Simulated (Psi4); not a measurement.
# CH3F3Si (SMILES C[Si](F)(F)F) at TPSSh/6-31G(d) (spherical functions)

Aim: the energy change on altering one bond length of CH3F3Si at TPSSh/6-31G* (spherical functions), from 2 runs. 

The calculation is run with Psi4 1.11.

2 further runs of the same task are left out: 2 set aside as unsound or not needed.

## 1. The structure to begin with

CH3F3Si has 8 atoms, charge 0, and is taken as a singlet. As SMILES, `C[Si](F)(F)F`. Geometry: relaxed at PBE0-D4/def2-TZVP.

Bond lengths: C1–Si2 1.828 Å, Si2–F3 1.579 Å, Si2–F4 1.579 Å, Si2–F5 1.579 Å, C1–H6 1.092 Å, C1–H7 1.092 Å, C1–H8 1.092 Å. Some angles: C1–Si2–F3 111.8°, C1–Si2–F4 111.8°, C1–Si2–F5 111.8°, F3–Si2–F4 107.1°, F3–Si2–F5 107.1°, F4–Si2–F5 107.1°, Si2–C1–H6 110.5°, Si2–C1–H7 110.5°, Si2–C1–H8 110.5°, H6–C1–H7 108.4°.

## 2. The energy at TPSSh/6-31G(d) (spherical functions)

File job.py:

```python
import psi4

psi4.set_memory(1600000000)
psi4.set_num_threads(1)
psi4.core.set_output_file('run.log', False)

mol = psi4.geometry("""
C     -1.52179645    -0.34525296     0.99021649
Si     1.32809952     0.26739625    -0.86247100
F      3.72918553    -1.03405814     0.33863892
F      1.07601006    -0.76155963    -3.65170676
F      1.91618229     3.18607825    -1.05408923
H     -1.89388352    -2.37198423     1.09509629
H     -1.30447794     0.37775625     2.91036720
H     -3.15546468     0.57390982     0.12831240
units au
symmetry c1
""")

options = {'basis': '6-31G*', 'puream': True, 'e_convergence': 1e-09, 'd_convergence': 1e-08, 'scf_type': 'pk', 'dft_radial_points': 99, 'dft_spherical_points': 590}
psi4.set_options(options)

e, wfn = psi4.energy("tpssh", return_wfn=True)
psi4.oeprop(wfn, "QUADRUPOLE", "LOWDIN_CHARGES", "MULLIKEN_CHARGES")
print('E =', round(e, 9))
```

Command:

```console
$ python job.py
```

run.log:

```text
[...]
  Running in c1 symmetry.
[...]
  Nuclear repulsion =  263.834403678802005
[...]
  Multiplicity = 1
[...]
  Nalpha       = 25
  Nbeta        = 25
[...]
    Number of basis functions: 80
[...]
   @RKS iter   1:  -628.86874165801760   -3.69209e-01   9.75408e-03 DIIS/ADIIS
[...]
   @RKS iter  11:  -629.11924083477743    1.13687e-13   4.08028e-10 DIIS
[...]
    Orbital Energies [Eh]
    ---------------------
    Doubly Occupied:
       1A    -66.084517     2A    -24.615792     3A    -24.615765
       4A    -24.615747     5A    -10.126588     6A     -5.303287
       7A     -3.652776     8A     -3.652776     9A     -3.648699
      10A     -1.190298    11A     -1.162816    12A     -1.162791
      13A     -0.711414    14A     -0.545339    15A     -0.479057
      16A     -0.479046    17A     -0.452973    18A     -0.423196
      19A     -0.423191    20A     -0.419156    21A     -0.419140
      22A     -0.389907    23A     -0.389893    24A     -0.381732
      25A     -0.343605
[...]
  @RKS Final Energy:  -629.11924083477743
   => Energetics <=
    Nuclear Repulsion Energy =            263.8344036788020048
    One-Electron Energy =               -1398.0637411382685968
    Two-Electron Energy =                 558.5276258171139716
    DFT Exchange-Correlation Energy =     -53.4175291924249791
    Empirical Dispersion Energy =           0.0000000000000000
    VV10 Nonlocal Energy =                  0.0000000000000000
    Total Energy =                       -629.1192408347774290
[...]
 Multipole Moments:
 ------------------------------------------------------------------------------------
     Multipole            Electronic (a.u.)      Nuclear  (a.u.)        Total (a.u.)
 ------------------------------------------------------------------------------------
 L = 1.  Multiply by 2.5417464519 to convert [e a0] to [Debye]
 Dipole X            :          5.7704918           -6.4951306           -0.7246388
 Dipole Y            :          1.2405955           -1.3962588           -0.1556633
 Dipole Z            :         -3.7515489            4.2228542            0.4713053
 Magnitude           :                                                    0.8783286
 L = 2.  Multiply by 1.3450342976 to convert [e a0^2] to [Debye ang]
 Quadrupole XX       :       -166.4307183          142.4033792          -24.0273391
 Quadrupole XY       :         -6.7367222            7.1208685            0.3841463
[...]
  Mulliken Charges: (a.u.)
   Center  Symbol    Alpha    Beta     Spin     Total
       1     C     3.38439  3.38439  0.00000 -0.76878
       2    SI     6.36044  6.36044  0.00000  1.27912
       3     F     4.68820  4.68820  0.00000 -0.37639
       4     F     4.68821  4.68821  0.00000 -0.37642
       5     F     4.68819  4.68819  0.00000 -0.37639
       6     H     0.39686  0.39686  0.00000  0.20629
       7     H     0.39686  0.39686  0.00000  0.20627
       8     H     0.39685  0.39685  0.00000  0.20630
   Total alpha = 25.00000, Total beta = 25.00000, Total charge = -0.00000
[...]
```

On the terminal:

```text
E = -629.119240835
```

It took 32 s on 1 thread of Intel Xeon Platinum 8488C (Sapphire Rapids), shared host; peak memory 1 GiB.

## 3. The distorted shape: energy and gradient at TPSSh/6-31G(d) (spherical functions)

File ch3f3si.json:

```json
{
 "schema_name": "qcschema_input",
 "schema_version": 1,
 "molecule": {
  "schema_name": "qcschema_molecule",
  "schema_version": 2,
  "symbols": ["C", "Si", "F", "F", "F", "H", "H", "H"],
  "geometry": [-3.44266148, 0.69590865, 0.02933044, -0.59276551, 1.30855786, -1.82335705, 3.72918553, -1.03405814, 0.33863892, -0.84485498, 0.27960199, -4.61259281, -0.00468274, 4.22723986, -2.01497528, -3.81474855, -1.33082262, 0.13421024, -3.22534298, 1.41891787, 1.94948115, -5.07632971, 1.61507144, -0.83257365],
  "molecular_charge": 0,
  "molecular_multiplicity": 1,
  "fix_symmetry": "c1",
  "fix_com": true,
  "fix_orientation": true
 },
 "driver": "gradient",
 "model": {
  "method": "tpssh",
  "basis": "6-31G*"
 },
 "keywords": {
  "puream": true,
  "e_convergence": 1e-09,
  "d_convergence": 1e-08,
  "scf_type": "pk",
  "dft_radial_points": 99,
  "dft_spherical_points": 590,
  "scf_properties": ["WIBERG_LOWDIN_INDICES", "MULLIKEN_CHARGES", "DIPOLE"]
 }
}
```

Command:

```console
$ psi4 --qcschema ch3f3si.json -n 1 --memory 1600MB
```

stdout, shortened:

```text
[...]
  Running in c1 symmetry.
[...]
  Nuclear repulsion =  231.088403593242106
[...]
  Multiplicity = 1
[...]
  Nalpha       = 25
  Nbeta        = 25
[...]
    Number of basis functions: 80
[...]
   @RKS iter   1:  -628.55237111740371   -4.45646e-01   1.13122e-02 ADIIS/DIIS
[...]
   @RKS iter  15:  -628.92449751743868   -3.41061e-12   2.98585e-09 DIIS
[...]
  @RKS Final Energy:  -628.92449751743868
   => Energetics <=
    Nuclear Repulsion Energy =            231.0884035932421057
    One-Electron Energy =               -1332.2006603482677747
    Two-Electron Energy =                 525.4353741420849246
    DFT Exchange-Correlation Energy =     -53.2476149044980858
    Empirical Dispersion Energy =           0.0000000000000000
    VV10 Nonlocal Energy =                  0.0000000000000000
    Total Energy =                       -628.9244975174386809
[...]
 Multipole Moments:
[...]
  Mulliken Charges: (a.u.)
   Center  Symbol    Alpha    Beta     Spin     Total
       1     C     3.37648  3.37648  0.00000 -0.75296
       2    SI     6.42835  6.42835  0.00000  1.14329
       3     F     4.71050  4.71050  0.00000 -0.42099
       4     F     4.66976  4.66976  0.00000 -0.33953
       5     F     4.66975  4.66975  0.00000 -0.33950
       6     H     0.38098  0.38098  0.00000  0.23805
       7     H     0.38096  0.38096  0.00000  0.23808
       8     H     0.38322  0.38322  0.00000  0.23356
   Total alpha = 25.00000, Total beta = 25.00000, Total charge = -0.00000
[...]
  -Total Gradient:
     Atom            X                  Y                   Z
    ------   -----------------  -----------------  -----------------
       1        0.002806001962     0.008594499088    -0.013954735332
       2       -0.038092213487     0.020261315258    -0.018354763138
       3        0.049589475628    -0.026632275480     0.024430726181
       4       -0.005007251876     0.008020883280     0.008010774899
       5       -0.008539714869    -0.008577701505    -0.002877335903
       6       -0.000109514255     0.001550976471    -0.000408695539
       7       -0.000451064575    -0.000153221105    -0.001547101921
       8       -0.000219992499    -0.003076050799     0.004726622676
[...]
```

The result, in JSON:

```text
{
 "driver": "gradient",
 "model": {
  "method": "tpssh",
  "basis": "6-31G*"
 },
 "success": true,
 "return_result": [0.002806001962323862, 0.008594499088499255, -0.013954735332264594, -0.03809221348723793, 0.02026131525819501, -0.018354763137867977, 0.04958947562833438, -0.026632275479931564, 0.024430726181416593, -0.005007251875901748, 0.008020883279766924, 0.008010774898590423, -0.008539714869009021, -0.008577701505225549, -0.002877335902712457, -0.00010951425521135705, 0.0015509764707726525, -0.0004086955392463981, -0.0004510645748584466, -0.00015322110481545692, -0.0015471019206682868, -0.00021999249921586528, -0.0030760507994424674, 0.004726622676438155],
 "properties": {
  "calcinfo_nbasis": 80,
  "calcinfo_nmo": 80,
  "calcinfo_nalpha": 25,
  "calcinfo_nbeta": 25,
  "calcinfo_natom": 8,
  "nuclear_repulsion_energy": 231.0884035932421,
  "return_energy": -628.9244975174387,
  "return_gradient": [0.002806001962323862, 0.008594499088499255, -0.013954735332264594, -0.03809221348723793, 0.02026131525819501, -0.018354763137867977, 0.04958947562833438, -0.026632275479931564, 0.024430726181416593, -0.005007251875901748, 0.008020883279766924, 0.008010774898590423, -0.008539714869009021, -0.008577701505225549, -0.002877335902712457, -0.00010951425521135705, 0.0015509764707726525, -0.0004086955392463981, -0.0004510645748584466, -0.00015322110481545692, -0.0015471019206682868, -0.00021999249921586528, -0.0030760507994424674, 0.004726622676438155],
  "scf_one_electron_energy": -1332.2006603482678,
  "scf_two_electron_energy": 525.4353741420849,
  "scf_xc_energy": -53.247614904498086,
  "scf_dipole_moment": [-2.256497660766456, 0.560648132596846, -0.12174726031906857],
  "scf_total_energy": -628.9244975174387,
  "scf_total_gradient": [0.002806001962323862, 0.008594499088499255, -0.013954735332264594, -0.03809221348723793, 0.02026131525819501, -0.018354763137867977, 0.04958947562833438, -0.026632275479931564, 0.024430726181416593, -0.005007251875901748, 0.008020883279766924, 0.008010774898590423, -0.008539714869009021, -0.008577701505225549, -0.002877335902712457, -0.00010951425521135705, 0.0015509764707726525, -0.0004086955392463981, -0.0004510645748584466, -0.00015322110481545692, -0.0015471019206682868, -0.00021999249921586528, -0.0030760507994424674, 0.004726622676438155],
  "scf_iterations": 15
 }
}
```

It took 44 s on 1 thread of Intel Xeon Platinum 8488C (Sapphire Rapids), shared host; peak memory 0.94 GiB.

## 4. Outcome

Level: TPSSh/6-31G* (spherical functions).

```
                                                          quantity          value
                                         first shape: total energy  -629.11924 Eh
                                        first shape: dipole moment         2.23 D
                                          first shape: HOMO energy       -9.35 eV
                                          first shape: LUMO energy        1.38 eV
                                        first shape: HOMO–LUMO gap       10.73 eV
                                     distorted shape: total energy  -628.92450 Eh
                                    distorted shape: dipole moment         5.92 D
                                      distorted shape: HOMO energy       -6.43 eV
                                      distorted shape: LUMO energy       -3.90 eV
                                    distorted shape: HOMO–LUMO gap        2.53 eV
                         distorted shape: largest force on an atom     3.155 eV/Å
energy change with the Si2–F3 bond stretched from 1.579 to 2.842 Å       5.299 eV
```

One bond (distorted shape) is far stretched, which a spin-restricted single reference describes badly; a broken-symmetry solution may lie lower. With the Si2–F3 bond stretched from 1.579 to 2.842 Å the energy rises by 5.30 eV (122 kcal/mol). The first shape isn't relaxed at this level, so the change isn't measured from a minimum. A restricted reference can't describe the breaking bond well at this length.
